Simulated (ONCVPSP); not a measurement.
# Cerium: generating and testing an ONCV potential

Task: generate the file, and judge it by its errors in other configurations, its logarithmic derivatives, its ghosts and its cutoff.

Method: ONCVPSP 4.0.1, PBE, fully relativistic.

### 1 Starting point

Typed settings, in words:

```json
{
  "element": "cerium (Ce, Z = 58)",
  "type": "optimised norm-conserving Vanderbilt (ONCV)",
  "frozen core": "[Kr] 4d10",
  "valence charge": "12",
  "reference configuration": "4f1 5s2 5p6 5d1 6s2",
  "partial waves": "5s+6s: rc 2.55 bohr, ncon 3, nbas 7, qcut 6.3 1/bohr, 2 projectors; 5p: rc 2.85 bohr, ncon 4, nbas 7, qcut 5.5 1/bohr, 3 projectors, debl 0.4 Ha; 5d: rc 2.80 bohr, ncon 4, nbas 8, qcut 3.6 1/bohr, 2 projectors, debl 2 Ha; 4f: rc 1.45 bohr, ncon 3, nbas 8, qcut 9.6 1/bohr, local",
  "local potential": "the f channel",
  "core correction": "polynomial model core, fcfact 0.55"
}
```

An earlier all-electron run gives the scale for the radii.

All-electron outer shells of the reference configuration (PBE, scalar-relativistic, ld1.x):

| shell | level (eV) | outermost node (bohr) | outermost maximum (bohr) |
| --- | --- | --- | --- |
| 4d | -110.49 | 0.31 | 0.66 |
| 5s | -40.59 | 0.75 | 1.37 |
| 5p | -23.22 | 0.81 | 1.55 |
| 4f | -5.38 | – | 0.71 |
| 6s | -3.74 | 1.82 | 3.72 |
| 5d | -3.06 | 0.92 | 2.15 |
| 6p | -1.35 | 2.16 | 4.90 |

### 2 Generation

The input, Ce.dat:

```
# ATOM AND REFERENCE CONFIGURATION
# atsym  z   nc   nv     iexc    psfile
  Ce 58.00    9    5        4      upf
#
#   n    l    f
    1    0    2.00
    2    0    2.00
    2    1    6.00
    3    0    2.00
    3    1    6.00
    3    2   10.00
    4    0    2.00
    4    1    6.00
    4    2   10.00
    4    3    1.00
    5    0    2.00
    5    1    6.00
    5    2    1.00
    6    0    2.00
#
# PSEUDOPOTENTIAL AND OPTIMIZATION
# lmax
    3
#
#   l,   rc,      ep,       ncon, nbas, qcut
    0    2.55    0.00    3    7    6.30
    1    2.85    0.00    4    7    5.50
    2    2.80    0.00    4    8    3.60
    3    1.45    0.00    3    8    9.60
#
# LOCAL POTENTIAL
# lloc, lpopt,  rc(5),   dvloc0
    3    5    1.45    0.00
#
# VANDERBILT-KLEINMAN-BYLANDER PROJECTORs
# l, nproj, debl
    0    2    2.60
    1    3    0.40
    2    2    2.00
    3    0    0.40
#
# MODEL CORE CHARGE
# icmod, fcfact, rcfact
    1    0.55    0.00
#
# LOG DERIVATIVE ANALYSIS
# epsh1, epsh2, depsh
   -3.00    5.00    0.02
#
# OUTPUT GRID
# rlmax, drl
    6.00    0.01
#
# TEST CONFIGURATIONS
# ncnf
    4
# nvcnf
#   n    l    f
    5
    4    3    1.00
    5    0    2.00
    5    1    6.00
    5    2    1.00
    6    0    1.00
#
    5
    4    3    1.00
    5    0    2.00
    5    1    6.00
    5    2    1.00
    6    0    0.00
#
    5
    4    3    1.00
    5    0    2.00
    5    1    6.00
    5    2    0.00
    6    0    0.00
#
    5
    4    3    0.00
    5    0    2.00
    5    1    6.00
    5    2    2.00
    6    0    2.00
#
```

Command:

```bash
$ oncvpspr.x < Ce.dat > Ce.out
```

Output in Ce.out (without the consistency checks and plot data):

```text
ONCVPSP  (Optimized Norm-Conservinng Vanderbilt PSeudopotential)
relativistic version 4.0.1

#   n    l    f        energy (Ha)
    1    0    2.00    -1.4786460D+03
    2    0    2.00    -2.3665167D+02
    2    1    6.00    -2.0700820D+02    -2.2342059D+02
    3    0    2.00    -5.0959683D+01
    3    1    6.00    -4.2134440D+01    -4.5359799D+01
    3    2   10.00    -3.1657144D+01    -3.2349690D+01
    4    0    2.00    -1.0311878D+01
    4    1    6.00    -7.5396893D+00    -8.2323480D+00
    4    2   10.00    -4.0057596D+00    -4.1271141D+00
    4    3    1.00    -1.9238257D-01    -2.0457595D-01
    5    0    2.00    -1.4897640D+00
    5    1    6.00    -8.2255991D-01    -9.2342679D-01
    5    2    1.00    -1.0941039D-01    -1.1682732D-01
    6    0    2.00    -1.3761068D-01

Reference configufation results
  iterations    28
  all-electron total energy (Ha)   -8.86518331D+03

Begin loop to  construct optimized pseudo wave functions
and semi-local pseudopoentials for all angular momenta

Calculating optimized projector #   1

 for l=   0

    Fraction of norm inside rc  0.964767
    Optimizing pswf for qcut=   6.30 a_B^-1,  ecut=  19.86 Ha
    Residual kinetic energy error=  6.60D-09 Ha

    Energy error per electron        Cutoff
         Ha          eV             Ha
         0.01000     0.27211        8.38
         0.00100     0.02721       11.25
         0.00010     0.00272       13.52
         0.00001     0.00027       15.53

Calculating optimized projector #   2

 for l=   0

    Fraction of norm inside rc  0.081043
    Optimizing pswf for qcut=   6.30 a_B^-1,  ecut=  19.86 Ha
    Residual kinetic energy error=  3.91D-09 Ha

    Energy error per electron        Cutoff
         Ha          eV             Ha
         0.01000     0.27211        6.21
         0.00100     0.02721        9.73
         0.00010     0.00272       12.52
         0.00001     0.00027       14.72

WARNING wellstate: negative energy specified for n= 6 l=  1
WARNING scattering state with energy  0.25000000
WARNING will be used for the first projector

   Wellstate for l =  1  n =  7 kap= -2
     eigenvalue =   0.2500
     asymptotic potential =   0.7500
     half-point radius = 10.3582

   Wellstate for l =  1  n =  8 kap= -2
     eigenvalue =   0.6500
     asymptotic potential =   1.1500
     half-point radius =  9.4474

Calculating optimized projector #   1

 for l=   1

    Fraction of norm inside rc  0.941180
    Optimizing pswf for qcut=   5.49 a_B^-1,  ecut=  15.09 Ha
    Residual kinetic energy error=  3.01D-08 Ha

    Energy error per electron        Cutoff
         Ha          eV             Ha
         0.01000     0.27211        3.85
         0.00100     0.02721        5.04
         0.00010     0.00272        6.12
         0.00001     0.00027       10.11

Calculating optimized projector #   2

 for l=   1

    Fraction of norm inside rc  0.071380
    Optimizing pswf for qcut=   5.49 a_B^-1,  ecut=  15.09 Ha
    Residual kinetic energy error=  4.65D-08 Ha

    Energy error per electron        Cutoff
         Ha          eV             Ha
         0.01000     0.27211        3.08
         0.00100     0.02721        4.40
         0.00010     0.00272        8.15
         0.00001     0.00027       11.09

Calculating optimized projector #   3

 for l=   1

    Fraction of norm inside rc  0.095579
    Optimizing pswf for qcut=   5.49 a_B^-1,  ecut=  15.09 Ha
    Residual kinetic energy error=  1.59D-07 Ha

    Energy error per electron        Cutoff
         Ha          eV             Ha
         0.01000     0.27211        3.39
         0.00100     0.02721        4.95
         0.00010     0.00272        9.62
         0.00001     0.00027       12.20

   Wellstate for l =  1  n =  7 kap=  1
     eigenvalue =  -0.5234

   Wellstate for l =  1  n =  8 kap=  1
     eigenvalue =   0.6398

Calculating optimized projector #   1

 for l=   1

    Fraction of norm inside rc  0.957158
    Optimizing pswf for qcut=   5.49 a_B^-1,  ecut=  15.09 Ha
    Residual kinetic energy error=  2.27D-08 Ha

    Energy error per electron        Cutoff
         Ha          eV             Ha
         0.01000     0.27211        4.48
         0.00100     0.02721        5.89
         0.00010     0.00272        7.01
         0.00001     0.00027        8.17

Calculating optimized projector #   2

 for l=   1

    Fraction of norm inside rc  0.078845
    Optimizing pswf for qcut=   5.49 a_B^-1,  ecut=  15.09 Ha
    Residual kinetic energy error=  4.75D-08 Ha

    Energy error per electron        Cutoff
         Ha          eV             Ha
         0.01000     0.27211        3.37
         0.00100     0.02721        4.82
         0.00010     0.00272        6.11
         0.00001     0.00027       10.71

Calculating optimized projector #   3

 for l=   1

    Fraction of norm inside rc  0.103151
    Optimizing pswf for qcut=   5.49 a_B^-1,  ecut=  15.09 Ha
    Residual kinetic energy error=  1.62D-07 Ha

    Energy error per electron        Cutoff
         Ha          eV             Ha
         0.01000     0.27211        3.70
         0.00100     0.02721        5.15
         0.00010     0.00272        8.51
         0.00001     0.00027       11.95

   Wellstate for l =  2  n =  7 kap= -3
     eigenvalue =   1.8906
     asymptotic potential =   2.3906
     half-point radius =  4.4709

Calculating optimized projector #   1

 for l=   2

[... 264 lines left out ...]
       l    <radius>/rc     E Basis Diag.   E Cutoff

       1        0.182163        1.417046     37.30  WARNING - GHOST(+)

       2        0.456332        5.949923     43.63  WARNING - GHOST(+)

Test configuration 0

   n   l kap    f        eae           eps        diff
   1   0  -1  2.0000-1478.64600023
   2   0  -1  2.0000 -236.65167498
   2   1  -2  4.0000 -207.00819758
   2   1   1  2.0000 -223.42058714
   3   0  -1  2.0000  -50.95968330
   3   1  -2  4.0000  -42.13443950
   3   1   1  2.0000  -45.35979869
   3   2  -3  6.0000  -31.65714371
   3   2   2  4.0000  -32.34969003
   4   0  -1  2.0000  -10.31187825
   4   1  -2  4.0000   -7.53968931
   4   1   1  2.0000   -8.23234803
   4   2  -3  6.0000   -4.00575959
   4   2   2  4.0000   -4.12711415
   4   3  -4  0.5714   -0.19238257   -0.19767820   -5.30E-03
   4   3   3  0.4286   -0.20457595   -0.19767820    6.90E-03
   5   0  -1  2.0000   -1.48976404   -1.48976144    2.61E-06
   5   1  -2  4.0000   -0.82255991   -0.82255984    7.35E-08
   5   1   1  2.0000   -0.92342679   -0.92342643    3.66E-07
   5   2  -3  0.6000   -0.10941039   -0.10941097   -5.85E-07
   5   2   2  0.4000   -0.11682732   -0.11682624    1.08E-06
   6   0  -1  2.0000   -0.13761068   -0.13760913    1.55E-06

    Total energies and differences
      AE_ref= -8.86518331E+03  AE_tst= -8.86518331E+03  dif=  0.00E+00
      PS_ref= -3.92610195E+01  PS_tst= -3.92610195E+01  dif= -2.13E-14
      PSP excitation error=  2.13E-14

Test configuration 1

   n   l kap    f        eae           eps        diff
   1   0  -1  2.0000-1478.86499119
   2   0  -1  2.0000 -236.86966700
   2   1  -2  4.0000 -207.22622922
   2   1   1  2.0000 -223.63866066
   3   0  -1  2.0000  -51.17749701
   3   1  -2  4.0000  -42.35225348
   3   1   1  2.0000  -45.57762534
   3   2  -3  6.0000  -31.87494193
   3   2   2  4.0000  -32.56749083
   4   0  -1  2.0000  -10.52954980
   4   1  -2  4.0000   -7.75732211
   4   1   1  2.0000   -8.44999894
   4   2  -3  6.0000   -4.22328267
   4   2   2  4.0000   -4.34464796
   4   3  -4  0.5714   -0.40919996   -0.41515322   -5.95E-03
   4   3   3  0.4286   -0.42143726   -0.41515322    6.28E-03
   5   0  -1  2.0000   -1.70663417   -1.70691431   -2.80E-04
   5   1  -2  4.0000   -1.03879359   -1.03889233   -9.87E-05
   5   1   1  2.0000   -1.13992360   -1.14009145   -1.68E-04
   5   2  -3  0.6000   -0.31115134   -0.31108292    6.84E-05
   5   2   2  0.4000   -0.31960834   -0.31954230    6.60E-05
   6   0  -1  1.0000   -0.31193184   -0.31195060   -1.88E-05

    Total energies and differences
      AE_ref= -8.86518331E+03  AE_tst= -8.86496022E+03  dif=  2.23E-01
      PS_ref= -3.92610195E+01  PS_tst= -3.90379256E+01  dif=  2.23E-01
      PSP excitation error= -5.73E-06

Test configuration 2

   n   l kap    f        eae           eps        diff
   1   0  -1  2.0000-1479.12244531
   2   0  -1  2.0000 -237.12570909
   2   1  -2  4.0000 -207.48232521
   2   1   1  2.0000 -223.89481704
   3   0  -1  2.0000  -51.43308907
   3   1  -2  4.0000  -42.60784345
   3   1   1  2.0000  -45.83324461
   3   2  -3  6.0000  -32.13054416
   3   2   2  4.0000  -32.82310074
   4   0  -1  2.0000  -10.78470483
   4   1  -2  4.0000   -8.01239423
   4   1   1  2.0000   -8.70511273
   4   2  -3  6.0000   -4.47815943
   4   2   2  4.0000   -4.59954593
   4   3  -4  0.5714   -0.66238564   -0.66913024   -6.74E-03
   4   3   3  0.4286   -0.67470679   -0.66913024    5.58E-03
   5   0  -1  2.0000   -1.95928500   -1.95992878   -6.44E-04
   5   1  -2  4.0000   -1.28902383   -1.28925225   -2.28E-04
   5   1   1  2.0000   -1.39100069   -1.39139205   -3.91E-04
   5   2  -3  0.6000   -0.54172836   -0.54152841    2.00E-04
   5   2   2  0.4000   -0.55132049   -0.55112808    1.92E-04
   6   0  -1  0.0000   -0.50554209   -0.50554209    0.00E+00

    Total energies and differences
      AE_ref= -8.86518331E+03  AE_tst= -8.86455306E+03  dif=  6.30E-01
      PS_ref= -3.92610195E+01  PS_tst= -3.86307331E+01  dif=  6.30E-01
      PSP excitation error= -4.28E-05

Test configuration 3

   n   l kap    f        eae           eps        diff
   1   0  -1  2.0000-1479.51602163
   2   0  -1  2.0000 -237.52279521
   2   1  -2  4.0000 -207.87932620
   2   1   1  2.0000 -224.29171577
   3   0  -1  2.0000  -51.82714532
   3   1  -2  4.0000  -43.00187312
   3   1   1  2.0000  -46.22742060
   3   2  -3  6.0000  -32.52521448
   3   2   2  4.0000  -33.21783291
   4   0  -1  2.0000  -11.17579949
   4   1  -2  4.0000   -8.40331757
   4   1   1  2.0000   -9.09615729
   4   2  -3  6.0000   -4.86896803
   4   2   2  4.0000   -4.99039483
   4   3  -4  0.5714   -1.04663719   -1.04801198   -1.37E-03
   4   3   3  0.4286   -1.05922753   -1.04801198    1.12E-02
   5   0  -1  2.0000   -2.33737894   -2.33574564    1.63E-03
   5   1  -2  4.0000   -1.65449609   -1.65370567    7.90E-04
   5   1   1  2.0000   -1.76046575   -1.75947875    9.87E-04
   5   2  -3  0.0000   -0.86428395   -0.86428395    0.00E+00
   5   2   2  0.0000   -0.87592640   -0.87592640    0.00E+00
   6   0  -1  0.0000   -0.75952093   -0.75952093    0.00E+00

    Total energies and differences
      AE_ref= -8.86518331E+03  AE_tst= -8.86384869E+03  dif=  1.33E+00
      PS_ref= -3.92610195E+01  PS_tst= -3.79267473E+01  dif=  1.33E+00
      PSP excitation error=  3.49E-04

Test configuration 4

   n   l kap    f        eae           eps        diff
   1   0  -1  2.0000-1478.91083526
   2   0  -1  2.0000 -236.94494077
   2   1  -2  4.0000 -207.29736526
   2   1   1  2.0000 -223.70741986
   3   0  -1  2.0000  -51.30111292
   3   1  -2  4.0000  -42.47519509
   3   1   1  2.0000  -45.69915257
   3   2  -3  6.0000  -31.99329944
   3   2   2  4.0000  -32.68516780
   4   0  -1  2.0000  -10.61926502
   4   1  -2  4.0000   -7.83541076
   4   1   1  2.0000   -8.53449590
   4   2  -3  6.0000   -4.28499990
   4   2   2  4.0000   -4.40862896
   4   3  -4  0.0000   -0.41321056   -0.41321056    0.00E+00
   4   3   3  0.0000   -0.42713827   -0.42713827    0.00E+00
   5   0  -1  2.0000   -1.61083120   -1.61611688   -5.29E-03
   5   1  -2  4.0000   -0.91417492   -0.92026139   -6.09E-03
   5   1   1  2.0000   -1.02344360   -1.03123155   -7.79E-03
   5   2  -3  1.2000   -0.14584237   -0.14227007    3.57E-03
   5   2   2  0.8000   -0.15522401   -0.15152098    3.70E-03
   6   0  -1  2.0000   -0.14651239   -0.14741119   -8.99E-04

    Total energies and differences
      AE_ref= -8.86518331E+03  AE_tst= -8.86500864E+03  dif=  1.75E-01
      PS_ref= -3.92610195E+01  PS_tst= -3.90943493E+01  dif=  1.67E-01
      PSP excitation error=  8.00E-03
```

Wall time 7.5 s (1 thread, shared host).

The projector energies used in the p channel were -0.823, 0.250, 0.650 Ha (j = l + 1/2); the program set a typed value aside.

Densities times 4π (e/bohr³); a dash where the program caps the true core:

```csv
r (bohr),pseudo valence,true core,model core
0.143,0.3331,–,66.27
0.428,1.796,–,58.18
0.713,4.593,60.17,34.22
0.998,4.762,11.57,10.71
1.283,3.683,1.78,1.78
1.568,2.549,0.2682,0.2682
1.853,1.52,0.04101,0.04101
2.138,0.8257,0.006416,0.006416
2.423,0.4401,0.001025,0.001025
2.708,0.2477,0.0001665,0.0001665
2.992,0.1539,2.772e-05,2.772e-05
3.278,0.105,4.592e-06,4.592e-06
3.563,0.07672,8.216e-07,8.216e-07
```

### 3 The configuration tests of the same run

Excitation and ionisation energies from 4f1 5s2 5p6 5d1 6s2, with the error of the potential.

```tsv
valence configuration	charge	ΔE all-electron (eV)	error AE − PS (meV)
4f1 5s2 5p6 5d1 6s1	+1	6.071	-0.2
4f1 5s2 5p6 5d1 6s0	+2	17.150	-1.2
4f1 5s2 5p6 5d0 6s0	+3	36.317	+9.5
4f0 5s2 5p6 5d2 6s2	0	4.753	+218
```

### 4 Scattering by logarithmic derivatives

Taken from the files of the generation run. The phase is arctan(r·R′/R) of the radial function R, unwrapped, with energies in Ha. A pole is an energy at which the radial function vanishes at the test radius. The pseudo phase is shifted by a multiple of π to meet the all-electron one at the reference energy. Levels narrower than the energy grid can be missing from the poles. The last column is the largest difference on the grid between −0.5 and +0.5 Ha.

| channel | radius (bohr) | reference (Ha) | poles AE | poles PS | window around the reference with phases within 0.05 rad (Ha) | largest difference near zero (rad) |
| --- | --- | --- | --- | --- | --- | --- |
| s | 2.58 | -0.14 | -1.34, 2.57 | -1.34, 2.52 | below 3.8 | 0.001 |
| p3/2 | 2.89 | -0.82 | -0.67, 2.33 | -0.67, 2.33 | below 4.1 | 0.000 |
| p1/2 | 2.89 | -0.92 | -0.80, 2.16 | -0.80, 2.17 | below 3.9 | 0.000 |
| d5/2 | 2.84 | -0.11 | 0.41, 3.60 | 0.41, 3.59 | below 4.8 | 0.000 |
| d3/2 | 2.84 | -0.12 | 0.39, 3.55 | 0.39, 3.56 | the whole range | 0.000 |
| f7/2 | 1.47 | -0.19 | 0.51 | 0.70 | -0.5 to 0.5 | 0.029 |
| f5/2 | 1.47 | -0.20 | 0.48 | 0.70 | -0.5 to 0.5 | 0.038 |

Phases (rad) along the scan:

```
E (Ha)  f5/2 AE  f5/2 PS  f7/2 AE  f7/2 PS
 -2.98    1.182    1.239    1.182    1.239
 -2.54    1.129    1.199    1.130    1.199
 -2.10    1.051    1.139    1.052    1.139
 -1.66    0.917    1.034    0.920    1.034
 -1.22    0.638    0.806    0.645    0.806
 -0.78   -0.064    0.123   -0.041    0.123
 -0.34   -0.978   -0.959   -0.958   -0.959
  0.10   -1.394   -1.373   -1.383   -1.373
  0.54   -1.591   -1.534   -1.583   -1.534
  0.98   -1.723   -1.623   -1.716   -1.623
  1.42   -1.842   -1.683   -1.834   -1.683
  1.86   -1.980   -1.731   -1.970   -1.731
  2.30   -2.178   -1.774   -2.162   -1.774
  2.74   -2.513   -1.818   -2.486   -1.818
  3.18   -3.077   -1.865   -3.038   -1.865
  3.62   -3.680   -1.919   -3.651   -1.919
  4.06   -4.055   -1.986   -4.040   -1.986
  4.50   -4.261   -2.075   -4.253   -2.075
  4.94   -4.385   -2.200   -4.379   -2.200
```

### 5 Convergence and ghost test

Read off the output, the cutoffs (Ha) at which the residual kinetic energy of the hardest occupied pseudo-wave falls to 1 and 0.1 mHa per electron: 45 Ha and 141 Ha.

The program's own ghost test: GHOST(-) flagged for s at -201.0 eV; GHOST(+) flagged for p3/2 at 26.7 eV, d5/2 at 149.2 eV, p1/2 at 38.6 eV, d3/2 at 161.9 eV.

Cutoff (Ha) at which the first wave of each channel reaches a given error (Ha per electron):

| error | s | p | d | f |
| --- | --- | --- | --- | --- |
| 1.0e-02 | 8.4 | 3.8 | 4.2 | 39.0 |
| 3.2e-03 | 9.9 | 4.5 | 4.9 | 42.0 |
| 1.0e-03 | 11.2 | 5.0 | 5.6 | 44.7 |
| 3.2e-04 | 12.5 | 5.6 | 6.5 | 71.8 |
| 1.0e-04 | 13.5 | 6.1 | 8.7 | 140.6 |
| 3.2e-05 | 14.6 | 8.4 | 17.5 | 199.0 |

### 6 What came out

```
                                                quantity                                                         value
  cutoffs for 1 and 0.1 mHa per electron, occupied waves                                              45 Ha and 141 Ha
                                            bound ghosts                                               s at -200.97 eV
                                          GHOST(+) flags  p3/2 at 27 eV, d5/2 at 149 eV, p1/2 at 39 eV, d3/2 at 162 eV
                       largest miss of a reference level                                                  188 meV (4f)
                            largest test error (AE − PS)                             +218 meV, for 4f0 5s2 5p6 5d2 6s2
largest phase difference near zero energy, channels read                                                     0.038 rad
 rms error of d²Exc/dn², without and with the model core                                            13.29 and 3.42 mHa
                 projector energies reset by the program                                    p: -0.823, 0.250, 0.650 Ha
```

In words: It has a bound ghost (s), a state that the atom doesn't have, and that rules the file out. Already in the reference configuration the 4f level is off by 188 meV: its channel is the local one, which carries no spin-orbit splitting. The worst unpolarised test, 4f0 5s2 5p6 5d2 6s2, is off by 218 meV on 4.8 eV; by total energies transferability rates as poor. The potential is hard: the looser tolerance needs 45 Ha. The tighter tolerance needs 141 Ha, and converged work needs a cutoff nearer that. At the looser tolerance the 4f wave is the slowest; 5s needs 11 Ha. The program also flags highly localised states, GHOST(+) (p3/2, d5/2, p1/2, d3/2). All of this concerns the isolated atom, not yet a solid.
